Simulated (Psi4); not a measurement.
# CHClFGeN (SMILES N#[C][GeH]([F])[Cl]): SCAN/aug-cc-pVDZ (sweep point 6)

What is the vertical ionisation energy of CHClFGeN at SCAN/aug-cc-pVDZ (sweep point 6)? 

Program for the calculation: Psi4 1.11.

4 further runs of the same task are left out: 4 set aside as unsound or not needed.

### Step 1. The molecule

The species is CHClFGeN (6 atoms), meant as a singlet with charge 0. SMILES: `N#[C][GeH]([F])[Cl]`. The shape is that of a PBE0-D4/def2-TZVP optimisation.

Bond lengths: N1–C2 1.151 Å, C2–Ge3 1.913 Å, Ge3–F4 1.718 Å, Ge3–Cl5 2.113 Å, Ge3–H6 1.520 Å. Angles: N1–C2–Ge3 178.0°, C2–Ge3–F4 105.5°, C2–Ge3–Cl5 108.2°, F4–Ge3–Cl5 107.8°, C2–Ge3–H6 113.0°, F4–Ge3–H6 109.5°, Cl5–Ge3–H6 112.5°.

### Step 2. The energy at SCAN/aug-cc-pVDZ (sweep point 6)

Input file input.dat:

```
memory 1.6 GB

molecule m {
  N     -1.036900    -2.307000     0.030700
  C     -0.544000    -1.267300     0.040100
  Ge     0.237100     0.477900     0.107700
  F      1.896000     0.253800    -0.276600
  Cl    -0.627600     1.648100    -1.423900
  H      0.117300     1.130400     1.475800
  symmetry c1
}

set basis aug-cc-pVDZ
set puream true
set scf_type pk
set dft_radial_points 99
set dft_spherical_points 590

energy('scan')
print_variables()
```

Launch:

```
$ psi4 input.dat output.dat -n 1
```

output.dat:

```text
[...]
  Running in c1 symmetry.
[...]
  Nuclear repulsion =  429.988124813703280
[...]
  Multiplicity = 1
[...]
  Nalpha       = 36
  Nbeta        = 36
[...]
    Number of basis functions: 141
[...]
   @RKS iter   1: -2729.89551025289165   -2.84035e+00   9.70233e-03 DIIS/ADIIS
[...]
   @RKS iter  10: -2730.68926414234829   -1.02160e-07   3.97404e-07 DIIS
[...]
    Orbital Energies [Eh]
    ---------------------
    Doubly Occupied:
       1A   -398.415501     2A   -101.277664     3A    -49.773112
       4A    -44.254066     5A    -44.253668     6A    -44.252619
       7A    -24.527482     8A    -14.211544     9A    -10.107197
      10A     -9.407487    11A     -7.152747    12A     -7.145487
      13A     -7.145137    14A     -6.295782    15A     -4.444706
      16A     -4.443514    17A     -4.439958    18A     -1.265958
      19A     -1.251328    20A     -1.247983    21A     -1.246965
      22A     -1.246654    23A     -1.147306    24A     -0.909205
      25A     -0.827003    26A     -0.610218    27A     -0.483293
      28A     -0.446363    29A     -0.434690    30A     -0.396557
      31A     -0.380145    32A     -0.359289    33A     -0.352680
      34A     -0.350505    35A     -0.336682    36A     -0.329610
[...]
  @RKS Final Energy: -2730.68926414234829
   => Energetics <=
    Nuclear Repulsion Energy =            429.9881248137032799
    One-Electron Energy =               -4649.4826835677204144
    Two-Electron Energy =                1619.3675823685782689
    DFT Exchange-Correlation Energy =    -130.5622877569092282
    Empirical Dispersion Energy =           0.0000000000000000
    VV10 Nonlocal Energy =                  0.0000000000000000
    Total Energy =                      -2730.6892641423482928
[...]
 Multipole Moments:
 ------------------------------------------------------------------------------------
     Multipole            Electronic (a.u.)      Nuclear  (a.u.)        Total (a.u.)
 ------------------------------------------------------------------------------------
 L = 1.  Multiply by 2.5417464519 to convert [e a0] to [Debye]
 Dipole X            :          2.6132422           -2.6142108           -0.0009686
 Dipole Y            :          2.7464560           -1.7438517            1.0026042
 Dipole Z            :          1.6123000           -1.0327595            0.5795405
 Magnitude           :                                                    1.1580515
[...]
```

Run time: 2.4 min. Hardware: 1 thread of Intel Xeon Platinum 8259CL at 2.50GHz (Skylake/Cascade Lake), shared host; peak memory 1.3 GiB.

### Step 3. The doublet cation

Input file input.inp:

```
memory 1.6 GB

molecule {
  1 2
  N     -1.036900    -2.307000     0.030700
  C     -0.544000    -1.267300     0.040100
  Ge     0.237100     0.477900     0.107700
  F      1.896000     0.253800    -0.276600
  Cl    -0.627600     1.648100    -1.423900
  H      0.117300     1.130400     1.475800
  symmetry c1
}

set {
  basis                aug-cc-pVDZ
  reference            uks
  puream               true
  scf_type             pk
  dft_radial_points    99
  dft_spherical_points 590
  maxiter              100
}

energy('scan')
print_variables()
```

Launch:

```
$ psi4 -i input.inp -o input.out -n 1
```

input.out:

```text
[...]
  Running in c1 symmetry.
[...]
  Nuclear repulsion =  429.988124813703280
[...]
  Multiplicity = 2
[...]
  Nalpha       = 36
  Nbeta        = 35
[...]
    Number of basis functions: 141
[...]
   @UKS iter   1: -2729.32507570436474   -2.26992e+00   1.00804e-02 DIIS/ADIIS
[...]
   @UKS iter  18: -2730.24914394255302   -3.60127e-07   9.86723e-07 DIIS
[...]
   @S^2 Observed:                7.557659985E-01
[...]
    Orbital Energies [Eh]
    ---------------------
    Alpha Occupied:
       1A   -398.641343     2A   -101.550997     3A    -49.999037
       4A    -44.480057     5A    -44.479418     6A    -44.478668
       7A    -24.732918     8A    -14.463794     9A    -10.347614
      10A     -9.677756    11A     -7.424561    12A     -7.420205
      13A     -7.412468    14A     -6.520754    15A     -4.669662
      16A     -4.667915    17A     -4.665382    18A     -1.487015
      19A     -1.476418    20A     -1.473990    21A     -1.471632
      22A     -1.471129    23A     -1.350821    24A     -1.143215
      25A     -1.086549    26A     -0.836435    27A     -0.706768
      28A     -0.660112    29A     -0.655704    30A     -0.616428
      31A     -0.603853    32A     -0.592169    33A     -0.582660
      34A     -0.578529    35A     -0.573661    36A     -0.570917
[...]
  @UKS Final Energy: -2730.24914394255302
   => Energetics <=
    Nuclear Repulsion Energy =            429.9881248137032799
    One-Electron Energy =               -4632.8232067016342626
    Two-Electron Energy =                1602.7711266571359374
    DFT Exchange-Correlation Energy =    -130.1851887117582010
    Empirical Dispersion Energy =           0.0000000000000000
    VV10 Nonlocal Energy =                  0.0000000000000000
    Total Energy =                      -2730.2491439425530189
[...]
 Multipole Moments:
 ------------------------------------------------------------------------------------
     Multipole            Electronic (a.u.)      Nuclear  (a.u.)        Total (a.u.)
 ------------------------------------------------------------------------------------
 L = 1.  Multiply by 2.5417464519 to convert [e a0] to [Debye]
 Dipole X            :          1.7734348           -2.6142108           -0.8407760
 Dipole Y            :          2.4279582           -1.7438517            0.6841064
 Dipole Z            :          1.4228074           -1.0327595            0.3900479
 Magnitude           :                                                    1.1519736
[...]
```

Wall time 4.5 min (1 thread of Intel Xeon Platinum 8259CL at 2.50GHz (Skylake/Cascade Lake), shared host); peak memory 1.3 GiB.

### Step 4. Results

At SCAN/aug-cc-pVDZ (sweep point 6):

| quantity | value |
| --- | --- |
| singlet CHClFGeN: total energy | -2730.68926 Eh |
| singlet CHClFGeN: dipole moment | 2.94 D |
| singlet CHClFGeN: HOMO energy | -8.97 eV |
| singlet CHClFGeN: LUMO energy | -2.34 eV |
| singlet CHClFGeN: HOMO–LUMO gap | 6.63 eV |
| doublet cation: total energy | -2730.24914 Eh |
| doublet cation: HOMO energy (highest over α and β) | -15.32 eV |
| doublet cation: LUMO energy (lowest over α and β) | -14.86 eV |
| doublet cation: ⟨S²⟩ | 0.756 |
| vertical ionisation energy (to the doublet cation) | 11.976 eV |

**Reading.** The vertical ionisation energy comes to 11.98 eV (276 kcal/mol). The negative HOMO energy of the first species, 8.97 eV, lies 3.01 eV below that difference.
